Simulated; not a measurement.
# Cu2Pd: one candidate structure

Aim: relax Cu2Pd from this start, tetragonal zirconia type (P4_2/nmc, No. 137), and see where it ends.

Computed with an electronic-structure code (DFT PBE, scalar-relativistic, plane waves, PAW, unless a step's input says otherwise).

## Step 1: The system as given

Symmetry: P4_2/nmc, No. 137, tetragonal system. The conventional cell has a = 3.895 Å, b = 3.895 Å, c = 5.607 Å, α = 90.00°, β = 90.00°, γ = 90.00°. Around Cu (site symmetry 2mm) lie 4 Pd at 2.26 to 2.56 Å. Pd (site symmetry -4m2) has 8 Cu at 2.26 to 2.56 Å as nearest neighbours.

Structure file:

```cif
data_structure
_symmetry_space_group_name_H-M 'P 1'
_symmetry_Int_Tables_number 1
_cell_length_a 3.8945
_cell_length_b 3.8945
_cell_length_c 5.6066
_cell_angle_alpha 90.000
_cell_angle_beta 90.000
_cell_angle_gamma 90.000
_cell_volume 85.04
loop_
_atom_site_label
_atom_site_type_symbol
_atom_site_fract_x
_atom_site_fract_y
_atom_site_fract_z
_atom_site_occupancy
Cu1 Cu 0.00000 0.50000 0.20300 1
Cu2 Cu 0.00000 0.50000 0.70300 1
Cu3 Cu 0.50000 0.00000 0.29700 1
Cu4 Cu 0.50000 0.00000 0.79700 1
Pd1 Pd 0.00000 0.00000 0.00000 1
Pd2 Pd 0.50000 0.50000 0.50000 1
```

## Step 2: Probe: one point at the start

File input.yaml:

```yaml
crystal:
  lattice:
    - [3.894535645, 0.0, 0.0]
    - [0.0, 3.894535645, 0.0]
    - [0.0, 0.0, 5.6066324724]
  atoms:
    - { symbol: Cu, position: [0.0, 0.5, 0.203] }
    - { symbol: Cu, position: [0.0, 0.5, 0.703] }
    - { symbol: Cu, position: [0.5, 0.0, 0.297] }
    - { symbol: Cu, position: [0.5, 0.0, 0.797] }
    - { symbol: Pd, position: [0.0, 0.0, 0.0] }
    - { symbol: Pd, position: [0.5, 0.5, 0.5] }
basis:
  ecutwfc: 420
kpoints:
  mp_grid: { grid: [6, 6, 4] }
hamiltonian:
  xc: pbe
scf:
  occupations: { method: gaussian, width: 0.1 }
  lower_state_search: "off"
output:
  forces: true
  stress: true
  eigenvalues: true
```

On the command line:

```console
dft run input.yaml --threads 1 --pin off --max-ram 2560MiB --backend cpu --events-out ev --progress --plain --runs-dir out
```

Standard output (excerpt; [...] marks lines left out):

```text
[...]
SCF converged after 7 iterations
Free energy (F): -40442.803726 eV
[...]
E sigma→0 (E₀):  -40442.796884 eV
Entropy (-TS):   -0.013684 eV (-2.281 meV/atom)
Fermi energy:    15.776725 eV
[...]
--- Forces (eV/Å), atoms counted from 1 ---
  atom   1  Cu    -0.00000000     0.00000000     2.01873256
  atom   2  Cu     0.00000000     0.00000000     2.01873256
  atom   3  Cu     0.00000000     0.00000000    -2.01873256
  atom   4  Cu    -0.00000000     0.00000000    -2.01873256
  atom   5  Pd     0.00000000     0.00000000     0.00000000
  atom   6  Pd    -0.00000000     0.00000000    -0.00000000
[...]
--- Stress (GPa, compression-positive) ---
       26.804343      -0.000000       0.000000
       -0.000000      26.804343       0.000000
        0.000000       0.000000      19.254371
  P = ⅓ Tr σ = 24.2877 GPa (242.877 kbar)
--- Band table (eV; the first three rows and the last of 30) ---
[...]
```

Run time: 13 s. Hardware: 1 thread of Arm Neoverse V1, shared host; peak memory 0.42 GiB.

The probe gives pressure 24.3 GPa, largest force 2.02 eV/Å, gap on this mesh none (metal). Stress or forces are large, so a loose relaxation on a coarse mesh comes first.

(Continued in part 2 of 3.)
